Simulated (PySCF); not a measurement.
# SrO (SMILES [O][Sr]): MP2/def2-TZVP (core potential)

Aim: the vertical ionisation energy of SrO at MP2/def2-TZVP (core potential), from 2 runs. Input form: a Python script.

The calculation is run with PySCF 2.14.0.

9 further runs of the same task are left out: 6 that didn't finish, 3 set aside as unsound or not needed.

## 1. The system as given

SrO: 2 atoms, total charge 0, spin state singlet. SMILES: `[O][Sr]`. The shape is that of a PBE0-D4/def2-TZVP optimisation.

Bond lengths: O1–Sr2 1.912 Å.

## 2. A single-point energy at MP2/def2-TZVP (core potential)

job.py

```python
from pyscf import gto, mp

mol = gto.M(
    atom='''
O      0.000000     0.000000     0.086001
Sr     0.000000     0.000000     3.699441
''',
    unit='bohr',
    spin=0,
    basis='def2-tzvp',
    verbose=3,
    max_memory=40,
    ecp={'Sr': 'def2-svp'},
    charge=0,
)

hf = mol.RHF()
hf.max_cycle = 60
hf.direct_scf_tol = 1e-08
hf.conv_tol = 1e-08
hf.kernel()

pt = mp.MP2(hf, frozen=1).run()
e_final = pt.e_tot
print(f'total energy: {e_final:.8f} hartree')
```

On the command line:

```
OMP_NUM_THREADS=1 python job.py
```

The log of the run:

```text
converged SCF energy = -105.176551906027

E(RMP2) = -105.618736104493  E_corr = -0.442184198466527
E(SCS-RMP2) = -105.597501252724  E_corr = -0.420949346697127
total energy: -105.61873610 hartree
```

Run time: 2.7 s. Hardware: 1 thread of Arm Neoverse V1, shared host; peak memory 0.14 GiB.

## 3. The doublet cation

input.py

```python
from pyscf import gto, scf, mp

system = gto.M(
    atom='O 0.000000 0.000000 0.045510; Sr -0.000000 -0.000000 1.957660',
    spin=1,
    basis='def2-tzvp',
    max_memory=40,
    charge=1,
    verbose=4,
    ecp={'Sr': 'def2-svp'},
)

mf = scf.UHF(system)
mf.max_cycle = 60
mf.direct_scf_tol = 1e-08
mf.conv_tol = 1e-08
mf.kernel()

pt = mp.MP2(mf, frozen=1).run()
etot = pt.e_tot
print('E(%s) = %.9f' % ('MP2', etot))
```

On the command line:

```
OMP_NUM_THREADS=1 python input.py
```

The log of the run:

```text
PySCF version 2.14.0

[INPUT] num. atoms = 2
[INPUT] num. electrons = 17
[INPUT] charge = 1
[INPUT] spin (= nelec alpha-beta = 2S) = 1
[INPUT] symmetry False subgroup None
[INPUT] Mole.unit = angstrom
[INPUT] Symbol           X                Y                Z      unit          X                Y                Z       unit  Magmom
[INPUT]  1 O      0.000000000000   0.000000000000   0.045510000000 AA    0.000000000000   0.000000000000   0.086001435929 Bohr   0.0
[INPUT]  2 Sr     0.000000000000   0.000000000000   1.957660000000 AA    0.000000000000   0.000000000000   3.699441245016 Bohr   0.0

nuclear repulsion = 22.1395690053605
number of shells = 24
number of NR pGTOs = 99
number of NR cGTOs = 64
basis = def2-tzvp
ecp = {'Sr': 'def2-svp'}

******** <class 'pyscf.scf.uhf.UHF'> ********
method = UHF
initial guess = minao
damping factor = 0
level_shift factor = 0
DIIS = <class 'pyscf.scf.diis.CDIIS'>
diis_start_cycle = 1
diis_space = 8
diis_damp = 0
SCF conv_tol = 1e-08
SCF conv_tol_grad = None
SCF max_cycles = 60
direct_scf = True
direct_scf_tol = 1e-08
number electrons alpha = 9  beta = 8
Set gradient conv threshold to 0.0001
init E= -103.264959138252
[... the frontier-level lines of each cycle are left out ...]

cycle= 1 E= -104.9602183053  delta_E= -1.7  |g|= 0.374  |ddm|= 1.95
cycle= 2 E= -105.009960801337  delta_E= -0.0497  |g|= 0.221  |ddm|= 0.374
cycle= 3 E= -105.028532138828  delta_E= -0.0186  |g|= 0.0426  |ddm|= 0.128
cycle= 4 E= -105.029830907787  delta_E= -0.0013  |g|= 0.0127  |ddm|= 0.042
cycle= 5 E= -105.030033161507  delta_E= -0.000202  |g|= 0.00619  |ddm|= 0.0168
cycle= 6 E= -105.030101489417  delta_E= -6.83e-05  |g|= 0.00317  |ddm|= 0.00937
cycle= 7 E= -105.030125263616  delta_E= -2.38e-05  |g|= 0.000999  |ddm|= 0.0067
cycle= 8 E= -105.03012789309  delta_E= -2.63e-06  |g|= 0.000275  |ddm|= 0.00248
cycle= 9 E= -105.030128060422  delta_E= -1.67e-07  |g|= 7.61e-05  |ddm|= 0.000626
cycle= 10 E= -105.03012806705  delta_E= -6.63e-09  |g|= 2.08e-05  |ddm|= 0.000144
Extra cycle  E= -105.030128064877  delta_E= 2.17e-09  |g|= 1.15e-05  |ddm|= 1.84e-05
converged SCF energy = -105.030128064877  <S^2> = 0.76240575  2S+1 = 2.0123675

******** <class 'pyscf.mp.ump2.UMP2'> ********
nocc = (np.int64(8), np.int64(7)), nmo = (63, 63)
frozen orbitals 1
E(UMP2) = -105.372389923305  E_corr = -0.342261858428517
E(SCS-UMP2) = -105.360537229742  E_corr = -0.330409164864899
E_corr(same-spin) = -0.0926596906722934
E_corr(oppo-spin) = -0.249602167756224
E(MP2) = -105.372389923
```

It took 2.9 s on 1 thread of Arm Neoverse V1, shared host; peak memory 0.14 GiB.

## 4. Outcome

Level: MP2/def2-TZVP (core potential), 1 core orbital frozen.

```
                                                                  quantity          value
                                                 singlet SrO: total energy  -105.61874 Eh
                         singlet SrO: dipole moment (Hartree–Fock density)        10.96 D
                          singlet SrO: HOMO energy (Hartree–Fock orbitals)       -7.50 eV
                          singlet SrO: LUMO energy (Hartree–Fock orbitals)       -0.36 eV
                        singlet SrO: HOMO–LUMO gap (Hartree–Fock orbitals)        7.14 eV
                   singlet SrO: correlation energy (1 core orbital frozen)     -442.2 mEh
                                              doublet cation: total energy  -105.37239 Eh
doublet cation: HOMO energy (Hartree–Fock orbitals) (highest over α and β)      -16.67 eV
 doublet cation: LUMO energy (Hartree–Fock orbitals) (lowest over α and β)       -4.79 eV
                doublet cation: correlation energy (1 core orbital frozen)     -342.3 mEh
                         doublet cation: ⟨S²⟩ of the reference determinant          0.762
                        vertical ionisation energy (to the doublet cation)       6.703 eV
```

What this shows: The vertical ionisation energy comes to 6.70 eV (155 kcal/mol).
